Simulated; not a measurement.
# K4Cl3: one candidate of a structure search, part 2 of 4

Where does this trial cell of K4Cl3 go when cell and atoms are let free?

DFT PBE, scalar-relativistic, plane waves, PAW.

## 3. Coarse relaxation

Edit input.yaml of step 2 so:

```diff
@@ -26 +26,6 @@
   eigenvalues: true
+relax:
+  adjacent_minimum: "off"
+  f_tol: 0.04
+  max_steps: 70
+  cell: { stress_tol: 0.4 }
```

Run with:

```bash
$ dft run input.yaml --threads 1 --pin off --max-ram 2560MiB --backend cpu --events-out ev --progress --plain --runs-dir out
```

Output:

```text
Warning: RAYON_NUM_THREADS=1 ignored (pool sized by the plan → 1); use --threads N
Engine: dft, x86_64-unknown-linux-gnu
Pseudopotentials: kind: paw
Pseudopotential: K, paw, valence charge 9, recommended cutoff 420 eV (normal), K.paw
Pseudopotential: Cl, paw, valence charge 7, recommended cutoff 420 eV (normal), Cl.paw
Functional definition: PBE
  parameter kappa = 0.804
  parameter beta = 0.06672455060314922
  exchange = pbe_x(kappa = kappa, mu = beta*pi^2/3)
  correlation = pbe_c(beta = beta)
Crystal: 7 atoms, lattice volume = 262.163 Å³
Basis set: ecut = 420 eV, 5153 PW (Γ), exchange–correlation on 72×72×144 points (8 copies of the dense FFT grid, shifted against one another)
Bands: 36, of which v1, the nominal top of the filled ones, is band 29 counted from 1 (28 counted from 0)
Symmetry: 16 space group operations
Space group: P4/mmm (ITA 123), of the structure as read, at distance tolerance 6.4e-5 Å
k-points: 12 of 32
Non-local potential: K, projectors of the file, l = 0: 3, l = 1: 2, l = 2: 2
Non-local potential: Cl, projectors of the file, l = 0: 2, l = 1: 2, l = 2: 2
PAW form: soft (Blöchl's): semilocal exchange-correlation on the pseudo side does not see the compensation charge
PAW one-centre angular grid: K, 110 points (default); XC on 64 Gauss nodes
PAW one-centre angular grid: Cl, 110 points (default); XC on 64 Gauss nodes
Initial density: superposition of atomic densities (neutral atoms: chi_scale 0, normalization atom), corrected by the library's trained network
Initial wavefunctions: pseudopotential atomic-orbital guess
Functional: x = pbe(κ = 0.804, μ = 0.2195149727645171), c = pbe(β = 0.06672455060314922)
SCF iter   1: F=—  HF=-9377.998492 eV  |F-HF|=—  |Δ(HF+E_count)|=         —  Δρ=1.06e-2  dr2=1.36e0  ethr=1.77e-3  ⟨swp⟩=11.6  Hψ=2489  notcnv=0
preconditioner: auto → LDOS  [metal: Δε(μ)=0.085 eV  Ē_g=12.642 eV  σ=0.100 eV  W_gap=0.40  n_scr=38 (ndim 8)  ℏωp=15.4 eV  f_vac=0.310  D(μ)=2.72/eV (n_scr^D=8)  β→1.0]
SCF iter   2: F=—  HF=-9378.480263 eV  |F-HF|=—  |Δ(HF+E_count)|=   4.82e-1  Δρ=2.48e-2  dr2=5.82e0  ethr=1.77e-3  ⟨swp⟩=3.1  Hψ=910  notcnv=0  defer=34  recentre
SCF iter   3: F=—  HF=-9377.822305 eV  |F-HF|=—  |Δ(HF+E_count)|=   6.58e-1  Δρ=6.73e-3  dr2=5.56e-1  ethr=1.77e-3  ⟨swp⟩=3.1  Hψ=798  notcnv=0  defer=30
SCF iter   4: F=—  HF=-9377.743738 eV  |F-HF|=—  |Δ(HF+E_count)|=   7.86e-2  Δρ=1.47e-3  dr2=3.59e-2  ethr=9.76e-4  ⟨swp⟩=2.2  Hψ=581  notcnv=0  defer=32
SCF iter   5: F=—  HF=-9377.753698 eV  |F-HF|=—  |Δ(HF+E_count)|=   9.96e-3  Δρ=3.24e-3  dr2=1.11e-1  ethr=6.30e-5  ⟨swp⟩=2.0  Hψ=514  notcnv=0  defer=32
SCF iter   6: F=—  HF=-9377.745500 eV  |F-HF|=—  |Δ(HF+E_count)|=   8.20e-3  Δρ=8.14e-4  dr2=5.30e-3  ethr=6.30e-5  ⟨swp⟩=1.9  Hψ=505  notcnv=0  defer=31
SCF iter   7: F=—  HF=-9377.745191 eV  |F-HF|=—  |Δ(HF+E_count)|=   3.10e-4  Δρ=2.05e-4  dr2=3.41e-4  ethr=9.30e-6  ⟨swp⟩=1.0  Hψ=411  notcnv=0  defer=31
SCF iter   8: F=—  HF=-9377.745216 eV  |F-HF|=—  |Δ(HF+E_count)|=   2.56e-5  Δρ=1.24e-4  dr2=1.25e-4  ethr=5.98e-7  ⟨swp⟩=1.8  Hψ=435  notcnv=0  defer=31
SCF iter   9: F=—  HF=-9377.745217 eV  |F-HF|=—  |Δ(HF+E_count)|=   1.03e-6  Δρ=1.39e-5  dr2=9.29e-7  ethr=2.18e-7  ⟨swp⟩=1.2  Hψ=403  notcnv=0  defer=31
SCF iter  10: F=—  HF=-9377.745506 eV  |F-HF|=—  |Δ(HF+E_count)|=   2.89e-4  Δρ=2.09e-5  dr2=4.35e-6  ethr=1.63e-9  ⟨swp⟩=2.0  Hψ=768  notcnv=0  defer=31
SCF iter  11: F=—  HF=-9377.745506 eV  |F-HF|=—  |Δ(HF+E_count)|=   1.68e-7  Δρ=1.20e-5  dr2=1.49e-6  ethr=1.63e-9  ⟨swp⟩=1.0  Hψ=401  notcnv=0  defer=31
SCF iter  12: F=-9377.745506 eV  HF=-9377.745506 eV  |F-HF|=1.56e-9  |Δ(HF+E_count)|=   1.00e-7  Δρ=1.09e-6  dr2=3.81e-9  ethr=1.75e-10  ⟨swp⟩=12.2  Hψ=1846  notcnv=0
SCF 1 converged in 12 iterations: F = -9377.745506 eV  dr2 = 3.81e-9
relax step   1: F+E_penalty+E_count = -9377.74550591 eV  Δ(F+E_penalty+E_count) = +0.000e0 eV  max|allowed force component| = 1.407e1 eV/Å  Δτ_max = 0.0000 Å  P = +29.573 GPa  Ω = 262.163 Å³  (12 SCF iters, dr2 threshold 1.00e-7 eV, accepted)
Crystal: 7 atoms, lattice volume = 277.201 Å³
Basis set: ecut = 420 eV, 5387 PW (Γ), exchange–correlation on 72×72×144 points (8 copies of the dense FFT grid, shifted against one another)
Initial density: handed on by an earlier stage of this run
Initial wavefunctions: those handed on with the density
SCF iter   1: F=—  HF=-9388.445036 eV  |F-HF|=—  |Δ(HF+E_count)|=         —  Δρ=1.86e-2  dr2=1.93e0  ethr=3.10e-3  ⟨swp⟩=7.7  Hψ=2013  notcnv=0
preconditioner: auto → LDOS  [insulator: Δε(μ)=0.173 eV  Ē_g=12.627 eV  σ=0.100 eV  W_gap=0.62  n_scr=38 (ndim 8)  ℏωp=15.6 eV  f_vac=0.265  D(μ)=2.46/eV (n_scr^D=8)  ε∞_Penn≈2.5  β→1.0]
SCF iter   2: F=—  HF=-9390.227874 eV  |F-HF|=—  |Δ(HF+E_count)|=    1.78e0  Δρ=2.99e-2  dr2=8.08e0  ethr=3.10e-3  ⟨swp⟩=3.3  Hψ=931  notcnv=0  defer=33  recentre
SCF iter   3: F=—  HF=-9388.066967 eV  |F-HF|=—  |Δ(HF+E_count)|=    2.16e0  Δρ=6.57e-3  dr2=3.03e-1  ethr=3.10e-3  ⟨swp⟩=3.5  Hψ=896  notcnv=0  defer=29
SCF iter   4: F=—  HF=-9388.084184 eV  |F-HF|=—  |Δ(HF+E_count)|=   1.72e-2  Δρ=6.22e-3  dr2=5.45e-1  ethr=5.32e-4  ⟨swp⟩=2.3  Hψ=638  notcnv=0  defer=25
SCF iter   5: F=—  HF=-9388.046970 eV  |F-HF|=—  |Δ(HF+E_count)|=   3.72e-2  Δρ=8.17e-4  dr2=6.31e-3  ethr=5.32e-4  ⟨swp⟩=1.0  Hψ=427  notcnv=0  defer=25
SCF iter   6: F=—  HF=-9388.046968 eV  |F-HF|=—  |Δ(HF+E_count)|=   2.29e-6  Δρ=8.20e-4  dr2=7.18e-3  ethr=1.11e-5  ⟨swp⟩=2.4  Hψ=720  notcnv=0  defer=24
SCF iter   7: F=—  HF=-9388.046820 eV  |F-HF|=—  |Δ(HF+E_count)|=   1.48e-4  Δρ=7.51e-4  dr2=7.42e-3  ethr=1.11e-5  ⟨swp⟩=1.0  Hψ=407  notcnv=0  defer=24
SCF iter   8: F=—  HF=-9388.046246 eV  |F-HF|=—  |Δ(HF+E_count)|=   5.75e-4  Δρ=2.88e-4  dr2=7.44e-4  ethr=1.11e-5  ⟨swp⟩=1.0  Hψ=407  notcnv=0  defer=24
SCF iter   9: F=—  HF=-9388.046449 eV  |F-HF|=—  |Δ(HF+E_count)|=   2.04e-4  Δρ=5.54e-4  dr2=4.35e-3  ethr=1.30e-6  ⟨swp⟩=2.0  Hψ=520  notcnv=0  defer=24  recentre
SCF iter  10: F=—  HF=-9388.046193 eV  |F-HF|=—  |Δ(HF+E_count)|=   2.56e-4  Δρ=1.57e-4  dr2=2.34e-4  ethr=1.30e-6  ⟨swp⟩=1.2  Hψ=410  notcnv=0  defer=24
SCF iter  11: F=—  HF=-9388.046490 eV  |F-HF|=—  |Δ(HF+E_count)|=   2.97e-4  Δρ=4.09e-5  dr2=1.53e-5  ethr=4.10e-7  ⟨swp⟩=1.0  Hψ=420  notcnv=0  defer=24
iter 12 did not close the SCF: its close was put off until two iterations running show no level that it waits for move by more than its bar (scf_convergence_deferred on its scf_iter line)
SCF iter  12: F=-9388.046488 eV  HF=-9388.046488 eV  |F-HF|=7.84e-8  |Δ(HF+E_count)|=   2.42e-6  Δρ=4.71e-6  dr2=2.35e-7  ethr=1.23e-9  ⟨swp⟩=11.2  Hψ=2076  notcnv=0
iter 13 did not close the SCF: its close was put off until two iterations running show no level that it waits for move by more than its bar (scf_convergence_deferred on its scf_iter line)
SCF iter  13: F=-9388.046488 eV  HF=-9388.046488 eV  |F-HF|=1.07e-9  |Δ(HF+E_count)|=   4.19e-8  Δρ=9.73e-7  dr2=7.12e-9  ethr=4.12e-10  ⟨swp⟩=2.0  Hψ=1320  notcnv=0
SCF iter  14: F=-9388.046488 eV  HF=-9388.046488 eV  |F-HF|=4.18e-11  |Δ(HF+E_count)|=  6.84e-10  Δρ=2.71e-7  dr2=4.82e-10  ethr=1.25e-11  ⟨swp⟩=1.0  Hψ=1011  notcnv=0
SCF 2 converged in 14 iterations: F = -9388.046488 eV  dr2 = 4.82e-10
relax step   2: F+E_penalty+E_count = -9388.04648769 eV  Δ(F+E_penalty+E_count) = -1.030e1 eV  max|allowed force component| = 5.440e0 eV/Å  Δτ_max = 0.1950 Å  P = +14.460 GPa  Ω = 277.201 Å³  energy of the carried Pulay correction = -3.017e-4 eV  (14 SCF iters, dr2 threshold 7.00e-7 eV, accepted)
Crystal: 7 atoms, lattice volume = 315.097 Å³
Basis set: ecut = 420 eV, 6151 PW (Γ), exchange–correlation on 72×72×144 points (8 copies of the dense FFT grid, shifted against one another)
iter 1 solved again at ethr=2.54e-4 eV; its pass at ethr=3.10e-3 eV (dr2=1.45e-1 eV) is discarded
SCF iter   1: F=—  HF=-9391.819922 eV  |F-HF|=—  |Δ(HF+E_count)|=         —  Δρ=6.21e-3  dr2=1.40e-1  ethr=2.54e-4  ⟨swp⟩=1.0  Hψ=2287  notcnv=0
preconditioner: auto → LDOS  [metal: Δε(μ)=0.027 eV  Ē_g=12.026 eV  σ=0.100 eV  W_gap=0.15  n_scr=46 (ndim 8)  ℏωp=14.0 eV  f_vac=0.190  D(μ)=8.15/eV (n_scr^D=54)  β→1.0]
SCF iter   2: F=—  HF=-9391.790799 eV  |F-HF|=—  |Δ(HF+E_count)|=   2.91e-2  Δρ=3.54e-3  dr2=3.72e-2  ethr=2.45e-4  ⟨swp⟩=2.0  Hψ=816  notcnv=0
SCF iter   3: F=—  HF=-9391.788154 eV  |F-HF|=—  |Δ(HF+E_count)|=   2.64e-3  Δρ=1.78e-3  dr2=1.43e-2  ethr=6.52e-5  ⟨swp⟩=2.0  Hψ=782  notcnv=0
SCF iter   4: F=—  HF=-9391.787007 eV  |F-HF|=—  |Δ(HF+E_count)|=   1.15e-3  Δρ=1.27e-3  dr2=9.55e-3  ethr=2.51e-5  ⟨swp⟩=2.0  Hψ=680  notcnv=0
SCF iter   5: F=—  HF=-9391.785480 eV  |F-HF|=—  |Δ(HF+E_count)|=   1.53e-3  Δρ=9.92e-4  dr2=6.02e-3  ethr=1.68e-5  ⟨swp⟩=2.2  Hψ=704  notcnv=0
SCF iter   6: F=—  HF=-9391.784666 eV  |F-HF|=—  |Δ(HF+E_count)|=   8.14e-4  Δρ=6.70e-4  dr2=2.74e-3  ethr=1.06e-5  ⟨swp⟩=1.0  Hψ=432  notcnv=0
SCF iter   7: F=—  HF=-9391.784096 eV  |F-HF|=—  |Δ(HF+E_count)|=   5.70e-4  Δρ=2.45e-4  dr2=3.23e-4  ethr=4.80e-6  ⟨swp⟩=2.0  Hψ=539  notcnv=0
SCF iter   8: F=—  HF=-9391.783884 eV  |F-HF|=—  |Δ(HF+E_count)|=   2.12e-4  Δρ=5.89e-5  dr2=3.53e-5  ethr=5.67e-7  ⟨swp⟩=3.0  Hψ=871  notcnv=0
SCF iter   9: F=—  HF=-9391.783893 eV  |F-HF|=—  |Δ(HF+E_count)|=   8.91e-6  Δρ=1.90e-5  dr2=2.35e-6  ethr=6.19e-8  ⟨swp⟩=2.0  Hψ=473  notcnv=0
SCF iter  10: F=-9391.783893 eV  HF=-9391.783893 eV  |F-HF|=2.79e-8  |Δ(HF+E_count)|=   1.95e-7  Δρ=3.20e-6  dr2=7.40e-8  ethr=1.23e-9  ⟨swp⟩=7.0  Hψ=1794  notcnv=0
SCF 3 converged in 10 iterations: F = -9391.783893 eV  dr2 = 7.40e-8
relax step   3: F+E_penalty+E_count = -9391.78389260 eV  Δ(F+E_penalty+E_count) = -3.737e0 eV  max|allowed force component| = 2.476e0 eV/Å  Δτ_max = 0.0930 Å  P = +7.040 GPa  Ω = 315.097 Å³  energy of the carried Pulay correction = -9.927e-4 eV  (10 SCF iters, dr2 threshold 7.00e-7 eV, accepted)
[... from here on, the SCF cycles and remarks between the steps are left out ...]
relax step   4: F+E_penalty+E_count = -9393.49209873 eV  Δ(F+E_penalty+E_count) = -1.708e0 eV  max|allowed force component| = 1.039e0 eV/Å  Δτ_max = 0.1076 Å  P = +3.399 GPa  Ω = 348.714 Å³  energy of the carried Pulay correction = -1.535e-3 eV  (9 SCF iters, dr2 threshold 7.00e-7 eV, accepted)
relax step   5: F+E_penalty+E_count = -9394.28706638 eV  Δ(F+E_penalty+E_count) = -7.950e-1 eV  max|allowed force component| = 3.979e-1 eV/Å  Δτ_max = 0.1015 Å  P = +1.626 GPa  Ω = 377.498 Å³  energy of the carried Pulay correction = -1.955e-3 eV  (9 SCF iters, dr2 threshold 7.00e-7 eV, accepted)
relax step   6: F+E_penalty+E_count = -9394.70274811 eV  Δ(F+E_penalty+E_count) = -4.157e-1 eV  max|allowed force component| = 8.680e-2 eV/Å  Δτ_max = 0.0941 Å  P = +0.682 GPa  Ω = 402.078 Å³  energy of the carried Pulay correction = -2.285e-3 eV  (10 SCF iters, dr2 threshold 7.00e-7 eV, accepted)
relax step   7: F+E_penalty+E_count = -9394.89042217 eV  Δ(F+E_penalty+E_count) = -1.877e-1 eV  max|allowed force component| = 5.693e-2 eV/Å  Δτ_max = 0.0897 Å  P = +0.132 GPa  Ω = 422.060 Å³  energy of the carried Pulay correction = -2.537e-3 eV  (11 SCF iters, dr2 threshold 7.00e-7 eV, accepted)
relax step   8: F+E_penalty+E_count = -9394.91107909 eV  Δ(F+E_penalty+E_count) = -2.066e-2 eV  max|allowed force component| = 6.728e-2 eV/Å  Δτ_max = 0.0220 Å  P = -0.051 GPa  Ω = 432.038 Å³  energy of the carried Pulay correction = -2.658e-3 eV  (9 SCF iters, dr2 threshold 2.03e-7 eV, accepted)
relax step   9: F+E_penalty+E_count = -9394.91322329 eV  Δ(F+E_penalty+E_count) = -2.144e-3 eV  max|allowed force component| = 1.767e-2 eV/Å  Δτ_max = 0.0207 Å  P = +0.037 GPa  Ω = 433.813 Å³  energy of the carried Pulay correction = -2.679e-3 eV  (8 SCF iters, dr2 threshold 2.83e-7 eV, accepted)
relax step  10: F+E_penalty+E_count = -9395.13028602 eV  Δ(F+E_penalty+E_count) = -2.171e-1 eV  max|allowed force component| = 1.023e-2 eV/Å  Δτ_max = 0.0000 Å  P = +0.640 GPa  Ω = 433.813 Å³  stress off target by 8.63e-1 GPa  SCF on the basis re-selected at this cell (its energy is not comparable with the rows above)  (9 SCF iters)
relax step  11: F+E_penalty+E_count = -9395.29002232 eV  Δ(F+E_penalty+E_count) = -1.597e-1 eV  max|allowed force component| = 4.587e-2 eV/Å  Δτ_max = 0.0104 Å  P = +0.420 GPa  Ω = 470.676 Å³  energy of the carried Pulay correction = -2.543e-4 eV  (8 SCF iters, dr2 threshold 7.00e-7 eV, accepted)
relax step  12: F+E_penalty+E_count = -9395.41079288 eV  Δ(F+E_penalty+E_count) = -1.208e-1 eV  max|allowed force component| = 1.122e-2 eV/Å  Δτ_max = 0.0430 Å  P = +0.347 GPa  Ω = 511.467 Å³  energy of the carried Pulay correction = -5.929e-4 eV  (8 SCF iters, dr2 threshold 7.00e-7 eV, accepted)
relax step  13: F+E_penalty+E_count = -9395.49574892 eV  Δ(F+E_penalty+E_count) = -8.496e-2 eV  max|allowed force component| = 7.789e-3 eV/Å  Δτ_max = 0.0314 Å  P = +0.218 GPa  Ω = 555.460 Å³  energy of the carried Pulay correction = -9.111e-4 eV  (7 SCF iters, dr2 threshold 4.60e-7 eV, accepted)
relax step  14: F+E_penalty+E_count = -9395.54548412 eV  Δ(F+E_penalty+E_count) = -4.974e-2 eV  max|allowed force component| = 8.841e-3 eV/Å  Δτ_max = 0.0306 Å  P = +0.100 GPa  Ω = 601.991 Å³  energy of the carried Pulay correction = -1.205e-3 eV  (9 SCF iters, accepted)
relax step  15: F+E_penalty+E_count = -9395.55713906 eV  Δ(F+E_penalty+E_count) = -1.165e-2 eV  max|allowed force component| = 9.318e-3 eV/Å  Δτ_max = 0.0240 Å  P = -0.007 GPa  Ω = 643.991 Å³  energy of the carried Pulay correction = -1.439e-3 eV  (9 SCF iters, accepted)
Basis set: ecut = 420 eV, 12571 PW (Γ), exchange–correlation on 108×108×144 points (8 copies of the dense FFT grid, shifted against one another)
iter 1 solved again at ethr=7.97e-7 eV; its pass at ethr=3.10e-3 eV (dr2=4.54e-4 eV) is discarded
SCF iter   1: F=—  HF=-9395.592395 eV  |F-HF|=—  |Δ(HF+E_count)|=         —  Δρ=4.84e-4  dr2=2.62e-4  ethr=7.97e-7  ⟨swp⟩=3.8  Hψ=3135  notcnv=0
preconditioner: auto → LDOS  [insulator: Δε(μ)=0.136 eV  Ē_g=3.442 eV  σ=0.100 eV  W_gap=0.60  n_scr=66 (ndim 8)  ℏωp=6.4 eV  f_vac=0.473  D(μ)=3.24/eV (n_scr^D=6)  ε∞_Penn≈4.4  β→1.0]
SCF iter   2: F=—  HF=-9395.595502 eV  |F-HF|=—  |Δ(HF+E_count)|=   3.11e-3  Δρ=9.17e-5  dr2=4.03e-5  ethr=4.60e-7  ⟨swp⟩=2.0  Hψ=823  notcnv=0
SCF iter   3: F=—  HF=-9395.595282 eV  |F-HF|=—  |Δ(HF+E_count)|=   2.20e-4  Δρ=2.33e-5  dr2=2.72e-6  ethr=7.07e-8  ⟨swp⟩=2.0  Hψ=732  notcnv=0
SCF iter   4: F=—  HF=-9395.595515 eV  |F-HF|=—  |Δ(HF+E_count)|=   2.34e-4  Δρ=3.06e-6  dr2=4.80e-8  ethr=4.78e-9  ⟨swp⟩=2.0  Hψ=737  notcnv=0
SCF iter   5: F=—  HF=-9395.595516 eV  |F-HF|=—  |Δ(HF+E_count)|=   7.10e-8  Δρ=1.12e-6  dr2=8.66e-9  ethr=7.86e-12  ⟨swp⟩=9.8  Hψ=2016  notcnv=0
SCF iter   6: F=-9395.595516 eV  HF=-9395.595516 eV  |F-HF|=6.13e-10  |Δ(HF+E_count)|=   2.20e-9  Δρ=1.64e-7  dr2=5.96e-10  ethr=7.86e-12  ⟨swp⟩=4.1  Hψ=1476  notcnv=0
SCF 16 converged in 6 iterations: F = -9395.595516 eV  dr2 = 5.96e-10
relax step  16: F+E_penalty+E_count = -9395.59551554 eV  Δ(F+E_penalty+E_count) = -3.838e-2 eV  max|allowed force component| = 7.655e-3 eV/Å  Δτ_max = 0.0000 Å  P = +0.089 GPa  Ω = 643.991 Å³  stress off target by 1.10e-1 GPa  SCF on the basis re-selected at this cell (its energy is not comparable with the rows above)  (6 SCF iters)
basis re-selected at this cell: Δ(F+E_penalty+E_count) = -3.838e-2 eV, ΔP = +0.096 GPa vs the last step (what re-selecting the basis moved, of the pressure what is left beyond the Pulay correction that the steps carried, after the strain that the cell walked since its last selection, with what the two solves' SCF thresholds leave and, on support functions, any second-order correction that the steps lacked; it is no measure of the basis error at this ecutwfc). The dense FFT grid was sized anew with the basis: this SCF ran on 54×54×72 points, the steps before it on 45×45×72, so part of this shift can come from that change (see relax.cell in the input reference). This SCF's stress stands 1.10e-1 GPa from its target on what of the cell is left free (relax.cell.stress_tol is 4.00e-1 GPa) and its largest allowed force component is 7.66e-3 eV/Å (relax.f_tol is 4.00e-2 eV/Å): within both
SCF converged after 6 iterations
Free energy (F): -9395.595516 eV
Harris-Foulkes:  -9395.595516 eV  (|F-HF|=6.13e-10)
Internal energy: -9395.579303 eV  (E = F + TS)
E sigma→0 (E₀):  -9395.587409 eV
Entropy (-TS):   -0.016212 eV (-2.316 meV/atom)
Fermi energy:    -0.553112 eV
--- Per-component energies (eV) ---
  E_band       = -753.693074
  E_kinetic    = 1496.881812
  E_local      = -5491.578113  (includes V_loc(G=0)·N_el)
  E_nonlocal   = 136.233890
  E_hartree    = 2116.666299
  E_xc         = -859.935715
  E_vxc        = -1022.655003  (∫ρ·V_xc dr)
  E_paw        = -5105.083193  (= ΣΔE_a)
  E_vpaw       = -105.908930  (= ΣTr[D̂ρ^β])
  E_aug_tail   = 0.000256  (compensation charges beyond the density's cutoff)
  E_ewald      = -1688.764541
  E_smearing   = -0.016212  (= −TS)
  E_closure    = 0.000000  (closes the sum)
  Σ components = -9395.595516   (vs F -9395.595516, Δ=0.00e0)
--- Forces (eV/Å), atoms counted from 1 ---
  atom   1  K      0.00000000     0.00000000    -0.00765515
  atom   2  K      0.00000000     0.00000000    -0.00765515
  atom   3  K     -0.00000000     0.00000000     0.00765515
  atom   4  K     -0.00000000     0.00000000     0.00765515
  atom   5  Cl     0.00000000     0.00000000     0.00000000
  atom   6  Cl     0.00000000    -0.00000000     0.00000000
  atom   7  Cl    -0.00000000     0.00000000     0.00000000
  max |Σ_I F_I| component: 1.58e-30 eV/Å
--- Stress (GPa, compression-positive) ---
        0.109776      -0.000000       0.000000
       -0.000000       0.109776       0.000000
        0.000000       0.000000       0.046351
  P = ⅓ Tr σ = 0.0886 GPa (0.886 kbar)
--- Band table (eV; the first three rows and the last of 12) ---
  k-point 0: bands = ["-32.1580", "-32.1579", "-32.1572", "-32.1570", "-15.9187", "-15.9168", "-15.7025", "-15.7025", "-15.7008", "-15.7008", "-15.6598", "-15.6598", "-15.6581", "-15.6581", "-15.6267", "-15.6259", "-13.9149", "-13.9087", "-12.5929", "-3.0551", "-3.0158", "-2.6211", "-2.6211", "-2.4615", "-2.4615", "-1.1515", "-1.0187", "-0.6753", "-0.6753", "0.9071", "1.0238", "1.3357", "1.3357", "1.7199", "2.1403", "2.9823"]
  k-point 1: bands = ["-32.1578", "-32.1577", "-32.1574", "-32.1572", "-15.9129", "-15.9110", "-15.7018", "-15.7018", "-15.7015", "-15.7015", "-15.6591", "-15.6591", "-15.6588", "-15.6588", "-15.6344", "-15.6335", "-13.9125", "-13.9064", "-12.5929", "-3.0867", "-3.0339", "-2.6210", "-2.6210", "-2.4613", "-2.4613", "-1.2038", "-0.8253", "-0.6745", "-0.6745", "0.5992", "1.1546", "1.3324", "1.3324", "1.8142", "2.6296", "2.8692"]
  k-point 2: bands = ["-32.1580", "-32.1579", "-32.1572", "-32.1571", "-15.9184", "-15.9170", "-15.7025", "-15.7025", "-15.7007", "-15.7007", "-15.6599", "-15.6598", "-15.6582", "-15.6582", "-15.6266", "-15.6261", "-13.9138", "-13.9093", "-12.5940", "-3.0481", "-3.0203", "-2.6044", "-2.6034", "-2.4783", "-2.4250", "-1.1516", "-0.8906", "-0.7623", "-0.6784", "0.3096", "1.0501", "1.4595", "1.5364", "2.2044", "2.2845", "2.4283"]
  k-point 11: bands = ["-32.1578", "-32.1578", "-32.1573", "-32.1573", "-15.9119", "-15.9119", "-15.7043", "-15.7039", "-15.6993", "-15.6988", "-15.6617", "-15.6614", "-15.6568", "-15.6564", "-15.6339", "-15.6339", "-13.9084", "-13.9084", "-12.5975", "-3.0531", "-3.0531", "-2.6569", "-2.5161", "-2.4176", "-2.3269", "-1.1610", "-0.9166", "-0.9166", "0.0904", "0.0904", "0.3031", "0.6519", "1.7920", "1.7920", "1.9460", "2.3900"]
--- Relaxed structure (14 steps of the walk, 14 accepted, 2 SCFs on fresh bases) ---
  F+E_penalty+E_count = -9395.59551554 eV   max|allowed force component| = 7.655e-3 eV/Å   (the final SCF, on the basis selected at the relaxed cell)
  cell:  # Å, volume = 643.9911 Å³
    - [7.841762637125574, -3.1865358167619596e-33, 0.0]
    - [-3.1865358167619596e-33, 7.841762637125574, 0.0]
    - [0.0, 0.0, 10.47255077308009]
  atoms:
    - { symbol: K, position: [-5.37652566512265e-34, 0.5, 0.7449789009450759] }
    - { symbol: K, position: [0.5, -1.713705341072333e-34, 0.7449789009450759] }
    - { symbol: K, position: [5.805837066263005e-35, 0.5, 0.2550210990549242] }
    - { symbol: K, position: [0.5, 1.2781163928269026e-34, 0.2550210990549242] }
    - { symbol: Cl, position: [0.5, 3.1457435478733404e-34, 8.0712494007153005e-19] }
    - { symbol: Cl, position: [2.7414968221240423e-34, 0.5, 8.0712494007153005e-19] }
    - { symbol: Cl, position: [0.5, 0.5, 8.0712494007153005e-19] }
```

Run time: 2.8 min. Hardware: 1 thread of Intel Xeon Platinum 8259CL at 2.50GHz (Skylake/Cascade Lake), shared host; peak memory 0.78 GiB.

Step by step:

| step | energy from step 1 (eV/cell) | largest force component (eV/Å) | pressure (GPa) | volume (Å³) |
| --- | --- | --- | --- | --- |
| 1 | 0.0000 | 14.0701 | 29.57 | 262.16 |
| 2 | -10.3010 | 5.4400 | 14.46 | 277.20 |
| 3 | -14.0384 | 2.4763 | 7.04 | 315.10 |
| 4 | -15.7466 | 1.0393 | 3.40 | 348.71 |
| 5 | -16.5416 | 0.3979 | 1.63 | 377.50 |
| 6 | -16.9572 | 0.0868 | 0.68 | 402.08 |
| 7 | -17.1449 | 0.0569 | 0.13 | 422.06 |
| 8 | -17.1656 | 0.0673 | -0.05 | 432.04 |
| 9 | -17.1677 | 0.0177 | 0.04 | 433.81 |
| 10 | -17.3848 | 0.0102 | 0.64 | 433.81 |
| 11 | -17.5445 | 0.0459 | 0.42 | 470.68 |
| 12 | -17.6653 | 0.0112 | 0.35 | 511.47 |
| 13 | -17.7502 | 0.0078 | 0.22 | 555.46 |
| 14 | -17.8000 | 0.0088 | 0.10 | 601.99 |
| 15 | -17.8116 | 0.0093 | -0.01 | 643.99 |
| 16 | -17.8500 | 0.0077 | 0.09 | 643.99 |

Step 1 is the start. Steps 10, 16 each repeat the geometry before them on a plane-wave basis chosen anew, so the energy can jump there without any move.

|  | before | after | change |
| --- | --- | --- | --- |
| a (Å) | 5.166 | 7.842 | +51.8 % |
| b (Å) | 5.166 | 7.842 | +51.8 % |
| c (Å) | 9.825 | 10.473 | +6.6 % |
| volume (Å³/atom) | 37.45 | 92.00 | +145.6 % |
| shortest distance (Å) | 1.963 | 2.671 | +36.1 % |
| space group (0.01 Å) | P4/mmm | P4/mmm | same |

The run keeps the 16 symmetry operations of the start, so it could not have lowered the symmetry.

(Continued in part 3 of 4.)
